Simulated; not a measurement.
# Zn4SeS3: properties of a relaxed candidate

This session takes a relaxed cell of Zn4SeS3 and sets out to see whether it has a gap, which orbitals make up the states near it and how charge is shared, locate the band edges and the effective masses and repeat the electronic structure at other levels of theory.

Computed with an electronic-structure code (DFT PBE, scalar-relativistic, plane waves, PAW, unless a step names another level, unless a step's input says otherwise).

## (1) Starting point

Symmetry: P3m1, No. 156, trigonal system. Conventional cell: a = 3.895 Å, b = 3.895 Å, c = 12.787 Å, α = 90.00°, β = 90.00°, γ = 120.00°. Around Zn (site symmetry 3m) lie 4 S at 2.37 to 2.38 Å. Zn (site symmetry 3m) is surrounded by 1 S at 2.35 Å and 3 Se at 2.43 Å. Zn (site symmetry 3m) has 3 S at 2.37 Å and 1 Se at 2.48 Å as nearest neighbours. Around Zn (site symmetry 3m) lie 4 S at 2.36 to 2.38 Å. Around Se (site symmetry 3m) lie 4 Zn at 2.43 to 2.48 Å. S (site symmetry 3m) has 4 Zn at 2.37 Å as nearest neighbours. S (site symmetry 3m) is surrounded by 4 Zn at 2.35 to 2.38 Å. S (site symmetry 3m) is surrounded by 4 Zn at 2.36 to 2.38 Å.

Structure file:

```
CELL_PARAMETERS angstrom
3.89523 0.00000 0.00000
-1.94762 3.37337 0.00000
0.00000 0.00000 12.78720
ATOMIC_POSITIONS crystal
Zn 0.33333 0.66667 0.00004
Zn 0.33333 0.66667 0.51132
Zn 0.66667 0.33333 0.24436
Zn 0.66667 0.33333 0.75522
Se 0.66667 0.33333 0.43853
S 0.33333 0.66667 0.18499
S 0.33333 0.66667 0.69539
S 0.66667 0.33333 0.94014
```

The cell was relaxed beforehand at this level, from a generated guess; it needn't be the stable form of this composition. At a tolerance of 0.02 Å it has space group P3m1 (No. 156); it has 21.00 Å³/atom, an uncorrected energy of -0.78 eV/atom over the elements.

## (2) Static run: bands, density of states and charges

The input, input.yaml:

```yaml
crystal:
  lattice:
    - [3.8952318848, 0.0, 0.0]
    - [-1.9476159424, 3.3733697659, 0.0]
    - [0.0, 0.0, 12.7871985773]
  atoms:
    - { symbol: Zn, position: [0.3333333333, 0.6666666667, 4.30219e-05] }
    - { symbol: Zn, position: [0.3333333333, 0.6666666667, 0.5113189428] }
    - { symbol: Zn, position: [0.6666666667, 0.3333333333, 0.2443612263] }
    - { symbol: Zn, position: [0.6666666667, 0.3333333333, 0.7552169004] }
    - { symbol: Se, position: [0.6666666667, 0.3333333333, 0.4385318064] }
    - { symbol: S, position: [0.3333333333, 0.6666666667, 0.1849940219] }
    - { symbol: S, position: [0.3333333333, 0.6666666667, 0.6953928982] }
    - { symbol: S, position: [0.6666666667, 0.3333333333, 0.940141182] }
basis:
  ecutwfc: 420
kpoints:
  mp_grid: { grid: [12, 12, 2] }
  band_path:
    path:
      - [[0.0, 0.0, 0.0], [0.5, 0.0, 0.0], [0.33333333, 0.33333333, 0.0], [0.0, 0.0, 0.0], [0.0, 0.0, 0.5], [0.5, 0.0, 0.5], [0.33333333, 0.33333333, 0.5], [0.0, 0.0, 0.5]]
      - [[0.5, 0.0, 0.5], [0.5, 0.0, 0.0]]
      - [[0.33333333, 0.33333333, 0.5], [0.33333333, 0.33333333, 0.0]]
    npoints: 14
hamiltonian:
  xc: pbe
scf:
  occupations: { method: gaussian, width: 0.02 }
  n_extra_bands: 20
output:
  forces: true
  stress: true
  eigenvalues: true
  populations: true
  dos: { projected: true, de: 0.02, nscf_kmesh: { grid: [18, 18, 3] } }
  bader: true
  write_density: true
  write_potential: true
  elf: true
  volumetric_format: npy
```

On the command line:

```bash
$ dft run input.yaml --threads 1 --pin off --max-ram 2560MiB --backend cpu --events-out ev --progress --plain --runs-dir out
```

Output:

```text
Warning: RAYON_NUM_THREADS=1 ignored (pool sized by the plan → 1); use --threads N
scf.n_extra_bands = 20 over 41 filled bands (N_el = 82.0): the run solves 61 bands
Engine: dft, x86_64-unknown-linux-gnu
Pseudopotentials: kind: paw
Pseudopotential: Zn, paw, valence charge 12, recommended cutoff 420 eV (normal), Zn.paw
Pseudopotential: Se, paw, valence charge 16, recommended cutoff 420 eV (normal), Se.paw
Pseudopotential: S, paw, valence charge 6, recommended cutoff 420 eV (normal), S.paw
Functional definition: PBE
  parameter kappa = 0.804
  parameter beta = 0.06672455060314922
  exchange = pbe_x(kappa = kappa, mu = beta*pi^2/3)
  correlation = pbe_c(beta = beta)
Crystal: 8 atoms, lattice volume = 168.025 Å³
Basis set: ecut = 420 eV, 3331 PW (Γ), exchange–correlation on 54×54×180 points (8 copies of the dense FFT grid, shifted against one another)
Bands: 61, of which v1, the nominal top of the filled ones, is band 41 counted from 1 (40 counted from 0)
Symmetry: 6 space group operations
Space group: P3m1 (ITA 156), of the structure as read, at distance tolerance 5.5e-5 Å
k-points: 38 of 288 (time reversal used)
Non-local potential: Zn, projectors of the file, l = 0: 2, l = 1: 2, l = 2: 3, l = 3: 1
Non-local potential: Se, projectors of the file, l = 0: 2, l = 1: 2, l = 2: 3, l = 3: 1
Non-local potential: S, projectors of the file, l = 0: 2, l = 1: 2, l = 2: 2
PAW form: soft (Blöchl's): semilocal exchange-correlation on the pseudo side does not see the compensation charge
PAW one-centre angular grid: Zn, 590 points (default); XC on 64 Gauss nodes
PAW one-centre angular grid: Se, 590 points (default); XC on 64 Gauss nodes
PAW one-centre angular grid: S, 110 points (default); XC on 64 Gauss nodes
Initial density: superposition of atomic densities (neutral atoms: chi_scale 0, normalization atom), corrected by the library's trained network
Initial wavefunctions: pseudopotential atomic-orbital guess
Functional: x = pbe(κ = 0.804, μ = 0.2195149727645171), c = pbe(β = 0.06672455060314922)
SCF iter   1: F=—  HF=-21457.640051 eV  |F-HF|=—  |Δ(HF+E_count)|=         —  Δρ=5.84e-4  dr2=1.43e-3  ethr=1.77e-3  ⟨swp⟩=6.3  Hψ=10690  notcnv=0  defer=156
preconditioner: auto → Resta (q_TF=auto, 2.421 Å⁻¹)  ε∞=4.6  [insulator: Δε(μ)=1.503 eV  Ē_g=12.836 eV  σ=0.020 eV  W_gap=1.00  n_scr=50 (ndim 8)  ℏωp=24.3 eV  f_vac=0.060  D(μ)=0.00/eV (n_scr^D=0)  ε∞_Penn≈4.6]
SCF iter   2: F=—  HF=-21457.640139 eV  |F-HF|=—  |Δ(HF+E_count)|=   8.77e-5  Δρ=4.32e-4  dr2=4.54e-4  ethr=1.74e-6  ⟨swp⟩=2.0  Hψ=4259  notcnv=0  defer=384
SCF iter   3: F=—  HF=-21457.640283 eV  |F-HF|=—  |Δ(HF+E_count)|=   1.44e-4  Δρ=2.61e-4  dr2=7.05e-5  ethr=5.54e-7  ⟨swp⟩=2.0  Hψ=3311  notcnv=0  defer=384
SCF iter   4: F=—  HF=-21457.640236 eV  |F-HF|=—  |Δ(HF+E_count)|=   4.70e-5  Δρ=9.20e-5  dr2=1.54e-5  ethr=8.60e-8  ⟨swp⟩=2.0  Hψ=3311  notcnv=0  defer=384
SCF iter   5: F=—  HF=-21457.640047 eV  |F-HF|=—  |Δ(HF+E_count)|=   1.89e-4  Δρ=4.39e-5  dr2=3.67e-6  ethr=1.88e-8  ⟨swp⟩=2.0  Hψ=3311  notcnv=0  defer=384
SCF iter   6: F=—  HF=-21457.640049 eV  |F-HF|=—  |Δ(HF+E_count)|=   1.88e-6  Δρ=1.69e-5  dr2=8.52e-7  ethr=4.48e-9  ⟨swp⟩=2.0  Hψ=3311  notcnv=0  defer=384
SCF iter   7: F=-21457.640050 eV  HF=-21457.640050 eV  |F-HF|=8.96e-8  |Δ(HF+E_count)|=   4.81e-7  Δρ=5.69e-6  dr2=9.15e-8  ethr=1.22e-10  ⟨swp⟩=12.9  Hψ=18652  notcnv=0
SCF 1 converged in 7 iterations: F = -21457.640050 eV  dr2 = 9.15e-8
NSCF: frozen V_eff on 129 k-points
NSCF: frozen V_eff on 101 k-points
SCF converged after 7 iterations
Free energy (F): -21457.640050 eV
Harris-Foulkes:  -21457.640050 eV  (|F-HF|=8.96e-8)
Internal energy: -21457.640050 eV  (E = F + TS)
E sigma→0 (E₀):  -21457.640050 eV
Fermi energy:    6.807088 eV
--- Per-component energies (eV) ---
  E_band       = -388.132149
  E_kinetic    = 962.667573
  E_local      = -11354.219586  (includes V_loc(G=0)·N_el)
  E_nonlocal   = 1947.613647
  E_hartree    = 5005.194408
  E_xc         = -943.270357
  E_vxc        = -567.034915  (∫ρ·V_xc dr)
  E_paw        = -11026.254151  (= ΣΔE_a)
  E_vpaw       = -1387.550625  (= ΣTr[D̂ρ^β])
  E_aug_tail   = -0.001997  (compensation charges beyond the density's cutoff)
  E_ewald      = -6049.369587
  E_smearing   = -0.000000  (= −TS)
  E_closure    = -0.000000  (closes the sum)
  Σ components = -21457.640050   (vs F -21457.640050, Δ=0.00e0)
--- Forces (eV/Å), atoms counted from 1 ---
  atom   1  Zn    -0.00000000    -0.00000000    -0.00148327
  atom   2  Zn     0.00000000    -0.00000000    -0.00279553
  atom   3  Zn    -0.00000000     0.00000000    -0.00252748
  atom   4  Zn     0.00000000     0.00000000    -0.00110007
  atom   5  Se     0.00000000     0.00000000     0.00226483
  atom   6  S      0.00000000    -0.00000000     0.00115697
  atom   7  S      0.00000000    -0.00000000     0.00276210
  atom   8  S      0.00000000     0.00000000     0.00167088
  max |Σ_I F_I| component: 5.16e-5 eV/Å
--- Stress (GPa, compression-positive) ---
       -0.003349       0.000000       0.000000
        0.000000      -0.003349      -0.000000
        0.000000      -0.000000       0.009310
  P = ⅓ Tr σ = 0.0009 GPa (0.009 kbar)
--- Band table (eV; the first three rows and the last of 38) ---
  k-point 0: bands = ["-40.6716", "-40.6650", "-40.6650", "-40.6502", "-40.6502", "-7.2742", "-6.8970", "-6.8622", "-6.4215", "-0.5842", "-0.5830", "-0.5830", "-0.5617", "-0.5617", "-0.5417", "-0.5303", "-0.5303", "-0.4648", "-0.3549", "-0.3549", "-0.1816", "-0.1816", "-0.1506", "-0.1506", "-0.1273", "-0.1273", "-0.0238", "-0.0238", "0.0557", "0.6081", "2.8189", "2.9409", "4.7720", "4.7720", "5.0989", "5.0989", "5.3523", "5.3523", "5.6451", "6.0510", "6.0510", "7.5630", "8.5409", "8.8869", "9.2710", "11.8735", "11.8735", "12.0806", "12.2754", "12.2754", "12.3407", "12.4597", "12.4597", "12.5351", "13.2907", "13.2907", "14.8198", "15.5907", "15.5907", "16.4846", "17.2123"]
  k-point 1: bands = ["-40.6716", "-40.6650", "-40.6650", "-40.6502", "-40.6502", "-7.1902", "-7.1365", "-6.5691", "-6.5597", "-0.5915", "-0.5828", "-0.5828", "-0.5629", "-0.5629", "-0.5398", "-0.5290", "-0.5290", "-0.3553", "-0.3553", "-0.3185", "-0.2787", "-0.1780", "-0.1780", "-0.1569", "-0.1569", "-0.1245", "-0.1245", "-0.0238", "-0.0238", "1.3914", "1.4837", "4.4535", "4.5921", "4.8043", "4.8043", "5.0151", "5.0151", "5.4175", "5.4175", "6.0371", "6.0371", "8.4366", "8.4850", "8.5903", "9.0532", "11.7279", "11.9160", "11.9160", "12.0192", "12.0615", "12.0615", "12.8381", "12.8381", "13.0533", "13.0533", "13.8148", "14.0359", "16.0254", "16.0254", "16.2658", "16.2658"]
  k-point 2: bands = ["-40.6716", "-40.6650", "-40.6650", "-40.6502", "-40.6502", "-7.2310", "-6.8619", "-6.8251", "-6.3971", "-0.5888", "-0.5779", "-0.5737", "-0.5586", "-0.5508", "-0.5393", "-0.5212", "-0.5185", "-0.4573", "-0.3529", "-0.3462", "-0.1861", "-0.1819", "-0.1504", "-0.1493", "-0.1375", "-0.1260", "-0.0345", "-0.0233", "0.0714", "0.6715", "2.8061", "2.9161", "4.4180", "4.6703", "4.8283", "4.9911", "5.0158", "5.2784", "5.5289", "5.6234", "5.9715", "8.0060", "8.8875", "9.2049", "9.6426", "11.6230", "11.7292", "11.8428", "12.0086", "12.3116", "12.4536", "12.6379", "12.7112", "12.8546", "13.1759", "13.4957", "14.5333", "15.1155", "15.4557", "16.8842", "17.0555"]
  k-point 37: bands = ["-40.6714", "-40.6651", "-40.6651", "-40.6500", "-40.6499", "-6.2502", "-6.2319", "-6.2289", "-6.1010", "-0.5228", "-0.4695", "-0.4371", "-0.4228", "-0.3876", "-0.3484", "-0.3218", "-0.2495", "-0.2410", "-0.2260", "-0.1831", "-0.1824", "-0.1735", "-0.1713", "-0.1383", "-0.0521", "0.1045", "0.1099", "0.1579", "0.1687", "1.2206", "1.2282", "1.2705", "1.4593", "2.1909", "2.3955", "3.3639", "3.5920", "3.8967", "3.9219", "3.9491", "4.2289", "10.5163", "10.5471", "10.6316", "10.6604", "10.7385", "10.8124", "12.7978", "12.8096", "12.8382", "13.0584", "13.3219", "13.8374", "15.4177", "15.4428", "15.4850", "15.5745", "15.7101", "15.8554", "15.9414", "16.0315"]
--- Löwdin populations: 8 sites ---
  site symbol       q [e]
     0     Zn     10.7307
     1     Zn     10.7478
     2     Zn     10.7375
     3     Zn     10.7300
     4     Se     17.0532
     5      S      7.0734
     6      S      7.0742
     7      S      7.0788
  spilling = 0.009443 (of n_electrons = 82.000000)
--- Bader charges: 8 sites ---
  site symbol  charge [e]  shift [e]
     0     Zn      0.8939     0.0022
     1     Zn      0.7762     0.0012
     2     Zn      0.8659     0.0016
     3     Zn      0.8942     0.0023
     4     Se     -0.7546     0.0004
     5      S     -0.8884     0.0023
     6      S     -0.8921     0.0023
     7      S     -0.8950     0.0022
  estimated error of the sums over rays = 3.6e-4 e
```

Wall time 8.3 min (1 thread of Intel Xeon at 2.50GHz (Skylake/Cascade Lake), shared host); peak memory 0.97 GiB.

By site:

| atom | Löwdin electrons | Bader charge (e) | Bader volume (Å³) |
| --- | --- | --- | --- |
| Zn1 | 10.73 | +0.89 | 14.2 |
| Zn2 | 10.75 | +0.78 | 14.7 |
| Zn3 | 10.74 | +0.87 | 14.6 |
| Zn4 | 10.73 | +0.89 | 14.3 |
| Se5 | 17.05 | -0.75 | 29.6 |
| S6 | 7.07 | -0.89 | 26.9 |
| S7 | 7.07 | -0.89 | 26.9 |
| S8 | 7.08 | -0.90 | 26.9 |

The Löwdin counts miss 0.77 of the 82 electrons, which the atomic orbitals do not span, so they are no charges.

From bands.tsv, the levels nearest the gap at the path's corners, in eV from the valence-band top:

```tsv
point	band 38	band 39	band 40	band 41	band 42	band 43	band 44	band 45
Γ	-0.70	-0.41	0.00	0.00	1.51	2.49	2.84	3.22
M	-1.96	-1.72	-1.71	-1.00	3.03	3.06	3.24	3.67
K	-2.48	-2.26	-1.68	-1.47	3.92	3.94	3.98	5.19
Γ	-0.70	-0.41	0.00	0.00	1.51	2.49	2.84	3.22
A	-0.63	-0.63	-0.01	-0.01	2.38	2.43	2.54	3.00
L	-1.74	-1.55	-1.53	-1.07	2.97	2.97	3.26	3.45
H	-2.15	-2.13	-2.10	-1.82	4.46	4.50	4.58	4.61
A	-0.63	-0.63	-0.01	-0.01	2.38	2.43	2.54	3.00
L	-1.74	-1.55	-1.53	-1.07	2.97	2.97	3.26	3.45
M	-1.96	-1.72	-1.71	-1.00	3.03	3.06	3.24	3.67
H	-2.15	-2.13	-2.10	-1.82	4.46	4.50	4.58	4.61
K	-2.48	-2.26	-1.68	-1.47	3.92	3.94	3.98	5.19
```

Highest filled and lowest empty level along the path:

```
distance (1/Å)  highest filled (eV)  lowest empty (eV)
          0.00                 0.00               1.51
          0.27                -0.22               2.48
          0.53                -0.65               3.37
          0.80                -0.96               3.09
          1.01                -1.07               3.11
          1.16                -1.49               3.51
          1.32                -1.50               3.83
          1.47                -1.47               3.92
          1.78                -1.54               3.89
          2.08                -0.74               3.39
          2.39                -0.08               1.95
          2.58                 0.00               1.54
          2.65                -0.01               1.77
          2.72                -0.01               2.09
          2.79                -0.01               2.38
          3.06                -0.24               3.00
          3.32                -0.70               3.11
          3.59                -1.02               2.95
          3.80                -1.15               3.04
          3.95                -1.53               3.49
          4.11                -1.68               4.04
          4.26                -1.82               4.46
          4.57                -1.35               3.92
          4.87                -0.79               3.46
          5.18                -0.10               2.67
          5.35                -1.07               2.93
          5.42                -1.05               2.85
          5.49                -1.02               2.88
          5.56                -1.00               3.00
          5.62                -1.79               4.37
          5.69                -1.64               4.14
          5.76                -1.52               3.99
          5.83                -1.47               3.92
```

States per cell in windows of 1 eV, from dos.tsv and pdos.tsv (zero at the valence-band top):

```
from  to  total  Zn 4s  Zn 3d  Se 4p  S 3p
  -6  -5   3.81   0.25   2.92   0.08  0.45
  -5  -4   4.95   1.18   0.71   0.68  2.11
  -4  -3   3.29   0.28   0.35   0.47  1.97
  -3  -2   5.71   0.15   0.43   0.87  3.97
  -2  -1   7.46   0.06   0.54   1.80  4.76
  -1   0   1.77   0.01   0.13   0.85  0.73
   0   1   0.00   0.00   0.00   0.00  0.00
   1   2   0.02   0.01   0.00   0.00  0.00
   2   3   0.46   0.23   0.00   0.01  0.07
   3   4   5.08   2.02   0.01   0.22  0.78
   4   5   3.16   0.97   0.01   0.17  0.44
   5   6   6.03   0.70   0.01   0.16  0.38
   6   7   5.71   0.26   0.01   0.07  0.18
```

A further 55 or so states lie below the table's range.

Density in a lattice plane of the grid's cell (edges 3.90 and 12.79 Å, at 0.333 of the third edge), which holds Zn and Se and S.

Ten even steps from ' ' (0.03 e/Å³) to '@' (28.94 e/Å³):
```
                
                
                
                
          @@==  
                
                
                
                
                
          %%==  
          ....  
                
                
          @@==  
                
                
                
                
                
```
Columns run along the first of these edges and rows up along the second, over one cell in 8 and 20 even steps from the bottom left corner. Atoms in the plane (fractional): Zn at (0.67, 0.24), Zn at (0.67, 0.76), Se at (0.67, 0.44), S at (0.67, 0.94).

ELF in the same plane.

Ten even steps from '0' (0.00) to '9' (0.85):
```
61289139
51179899
10025665
11112011
36621001
68852112
56641112
12210000
11123443
41268888
72388249
61279778
20037886
10012111
35521001
68841012
57741112
13310000
11113442
31159998
```
Columns run along the first of these edges and rows up along the second, over one cell in 8 and 20 even steps from the bottom left corner. Atoms in the plane (fractional): Zn at (0.67, 0.24), Zn at (0.67, 0.76), Se at (0.67, 0.44), S at (0.67, 0.94).

Both are smooth fields of the valence electrons: close to the nuclei they are not physical.

Maxima of ELF outside the ion cores: 0.90 on the S–Zn line, 0.8 Å from S; 0.83 on the Se–Zn line, 0.9 Å from Se.

[end of part 1 of 2]
